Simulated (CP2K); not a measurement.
# CHBrCl (SMILES Cl[CH]Br) at MNDO

Aim: the energy change on altering one bond length of CHBrCl at MNDO, from 2 runs. 

The results are computed with CP2K 2026.2.

4 further runs of the same task are left out: 2 that didn't finish, 2 set aside as unsound or not needed.

### Step 1. The molecule

The species is CHBrCl (4 atoms), meant as a doublet with charge 0. SMILES: `Cl[CH]Br`. The coordinates come from a PBE0-D4/def2-TZVP relaxation.

Bond lengths: Cl1–C2 1.686 Å, C2–Br3 1.851 Å, C2–H4 1.080 Å. Angles: Cl1–C2–Br3 120.1°, Cl1–C2–H4 117.6°, Br3–C2–H4 117.1°.

### Step 2. Energy and gradient at MNDO

Input file molecule.xyz:

```xyz
4

Cl    -1.472700     0.199000    -0.654200
C      0.039000     0.183700     0.093200
Br     0.753200    -1.408900     0.710400
H      0.735900     0.965900    -0.169800
```

Input file cp2k_ase.py:

```python
import numpy as np
from ase.io import read
from ase.calculators.cp2k import CP2K

atoms = read("molecule.xyz")
atoms.set_cell([12.2, 12.4, 11.4])
atoms.center()
cp2k_input = """
&FORCE_EVAL
 METHOD Quickstep
 &DFT
  MULTIPLICITY 2
  UKS T
  &QS
   METHOD MNDO
   EPS_DEFAULT 1.0E-10
   &SE
    &COULOMB
     CUTOFF [angstrom] 50
     RC_RANGE [angstrom] 0
    &END COULOMB
    &EXCHANGE
     CUTOFF [angstrom] 50
     RC_RANGE [angstrom] 0
    &END EXCHANGE
   &END SE
  &END QS
  &POISSON
   PERIODIC NONE
   POISSON_SOLVER ANALYTIC
  &END POISSON
  &SCF
   SCF_GUESS ATOMIC
   EPS_SCF 1.0E-07
   MAX_SCF 150
   ADDED_MOS 4
   &DIAGONALIZATION
    ALGORITHM STANDARD
   &END DIAGONALIZATION
   &MIXING
    METHOD DIRECT_P_MIXING
    ALPHA 0.4
   &END MIXING
  &END SCF
  &PRINT
   &MOMENTS
    PERIODIC F
    REFERENCE COM
    MAX_MOMENT 1
   &END MOMENTS
   &MO ON
    ENERGIES T
    OCCUPATION_NUMBERS T
    NDIGITS 6
    &EACH
     QS_SCF 0
    &END EACH
    ADD_LAST NUMERIC
   &END MO
   &HIRSHFELD OFF
   &END HIRSHFELD
  &END PRINT
 &END DFT
 &SUBSYS
 &END SUBSYS
&END FORCE_EVAL
"""
calculator = CP2K(command="cp2k.psmp -s", label="gas", inp=cp2k_input, basis_set=None, basis_set_file=None, potential_file=None, pseudo_potential=None, xc=None, cutoff=None, max_scf=None, charge=None, uks=False,
            force_eval_method=None, print_level="LOW", poisson_solver=None, stress_tensor=False)
atoms.calc = calculator
e = atoms.get_potential_energy()
f = atoms.get_forces()
print(f"energy = {e:.6f} eV")
print("forces (eV/angstrom):")
for s, v in zip(atoms.get_chemical_symbols(), f):
    print(f"{s:2s} {v[0]:10.5f} {v[1]:10.5f} {v[2]:10.5f}")
```

Launch:

```bash
$ OMP_NUM_THREADS=1 python cp2k_ase.py
```

Standard output:

```text
energy = -843.625317 eV
forces (eV/angstrom):
Cl   -1.11390    0.01190   -0.29262
C     1.68827   -1.22981    0.20992
Br   -0.55434    1.11901   -0.25077
H    -0.02003    0.09890    0.33348
```

gas.out:

```text
CP2K| version string:                                       CP2K version 2026.2
 CP2K| Input file name                                                   gas.inp

[... 22 lines left out ...]
 *** WARNING in qs_kind_types.F:2264 :: Information provided in the input ***
[... 20 lines left out ...]
 *** warning.                                                              ***
[... 96 lines left out ...]
  Total energy [eV]:                                         -843.62531749303776
[... 29 lines left out ...]
 SE_DIPOLE| Moment [a.u.]          -0.25810586      -0.22812877       0.11357066
[... 26 lines left out ...]
 dbcsr_finalize                    1275 11.2    0.004    0.004    0.013    0.013
[... 2 lines left out ...]
 -------------------------------------------------------------------------------
```

Wall time 1.5 s (1 thread of Arm Neoverse N1, shared host); peak memory 0.14 GiB.

### Step 3. The distorted shape at the same level

Input file molecule.xyz:

```xyz
4

Cl    -1.623885     0.200530    -0.728947
C      0.039000     0.183700     0.093200
Br     0.753200    -1.408900     0.710400
H      0.735900     0.965900    -0.169800
```

Input file job.py:

```python
import numpy as np
from ase.io import read
from ase.calculators.cp2k import CP2K

atoms = read("molecule.xyz")
atoms.set_cell([12.4, 12.4, 11.4])
atoms.center()
cp2k_input = """
&FORCE_EVAL
   METHOD Quickstep
   &DFT
      CHARGE 0
      MULTIPLICITY 2
      UKS T
      &QS
         METHOD MNDO
         EPS_DEFAULT 1.0E-10
         &SE
            &COULOMB
               CUTOFF [angstrom] 50
               RC_RANGE [angstrom] 0
            &END COULOMB
            &EXCHANGE
               CUTOFF [angstrom] 50
               RC_RANGE [angstrom] 0
            &END EXCHANGE
         &END SE
      &END QS
      &POISSON
         PERIODIC NONE
         POISSON_SOLVER ANALYTIC
      &END POISSON
      ! SCF settings
      &SCF
         SCF_GUESS ATOMIC
         EPS_SCF 1.0E-07
         MAX_SCF 150
         ADDED_MOS 4
         &DIAGONALIZATION
            ALGORITHM STANDARD
         &END DIAGONALIZATION
         &MIXING
            METHOD DIRECT_P_MIXING
            ALPHA 0.4
         &END MIXING
      &END SCF
      &PRINT
         &MOMENTS
            PERIODIC F
            REFERENCE COM
            MAX_MOMENT 1
         &END MOMENTS
         &MO ON
            ENERGIES T
            OCCUPATION_NUMBERS T
            NDIGITS 6
            &EACH
               QS_SCF 0
            &END EACH
            ADD_LAST NUMERIC
         &END MO
         &HIRSHFELD OFF
         &END HIRSHFELD
      &END PRINT
   &END DFT
   ! atoms, cell and kinds
   &SUBSYS
   &END SUBSYS
&END FORCE_EVAL
"""
calculator = CP2K(command="cp2k.psmp -s", label="gas", inp=cp2k_input, basis_set=None, basis_set_file=None, potential_file=None, pseudo_potential=None, xc=None, cutoff=None, max_scf=None, charge=None, uks=False,
            force_eval_method=None, print_level="LOW", poisson_solver=None, stress_tensor=False)
atoms.calc = calculator
e = atoms.get_potential_energy()
f = atoms.get_forces()
print(f"energy = {e:.6f} eV")
print("forces (eV/angstrom):")
for s, v in zip(atoms.get_chemical_symbols(), f):
    print(f"{s:2s} {v[0]:10.5f} {v[1]:10.5f} {v[2]:10.5f}")
```

Launch:

```bash
$ OMP_NUM_THREADS=1 python job.py
```

Standard output:

```text
energy = -843.350330 eV
forces (eV/angstrom):
Cl    3.31475   -0.06577    1.73530
C    -2.03659   -1.26974   -1.39199
Br   -0.84466    1.26117   -0.44309
H    -0.43350    0.07434    0.09978
```

gas.out:

```text
CP2K| version string:                                       CP2K version 2026.2
 CP2K| Input file name                                                   gas.inp

[... 22 lines left out ...]
 *** WARNING in qs_kind_types.F:2264 :: Information provided in the input ***
[... 20 lines left out ...]
 *** warning.                                                              ***
[... 89 lines left out ...]
  Total energy [eV]:                                         -843.35033017688920
[... 29 lines left out ...]
 SE_DIPOLE| Moment [a.u.]          -0.55625303      -0.19257853      -0.02052123
[... 26 lines left out ...]
 dbcsr_finalize                    1037 11.1    0.003    0.003    0.011    0.011
[... 2 lines left out ...]
 -------------------------------------------------------------------------------
```

It took 1.4 s on 1 thread of Arm Neoverse N1, shared host; peak memory 0.14 GiB.

### Step 4. Summary of results

At MNDO:

| quantity | value |
| --- | --- |
| first shape: total energy | -31.00266 Eh |
| first shape: dipole moment | 0.92 D |
| first shape: HOMO energy (highest over α and β) | -10.29 eV |
| first shape: LUMO energy (lowest over α and β) | -0.26 eV |
| first shape: heat of formation | 15.4 kcal/mol |
| distorted shape: total energy | -30.99256 Eh |
| distorted shape: dipole moment | 1.50 D |
| distorted shape: HOMO energy (highest over α and β) | -10.55 eV |
| distorted shape: LUMO energy (lowest over α and β) | -0.70 eV |
| distorted shape: heat of formation | 21.7 kcal/mol |
| energy change with the Cl1–C2 bond stretched from 1.686 to 1.855 Å | 0.275 eV |

What this shows: With the Cl1–C2 bond stretched from 1.686 to 1.855 Å the energy rises by 0.27 eV (26.5 kJ/mol). The first shape isn't relaxed at this level, so the change isn't measured from a minimum.
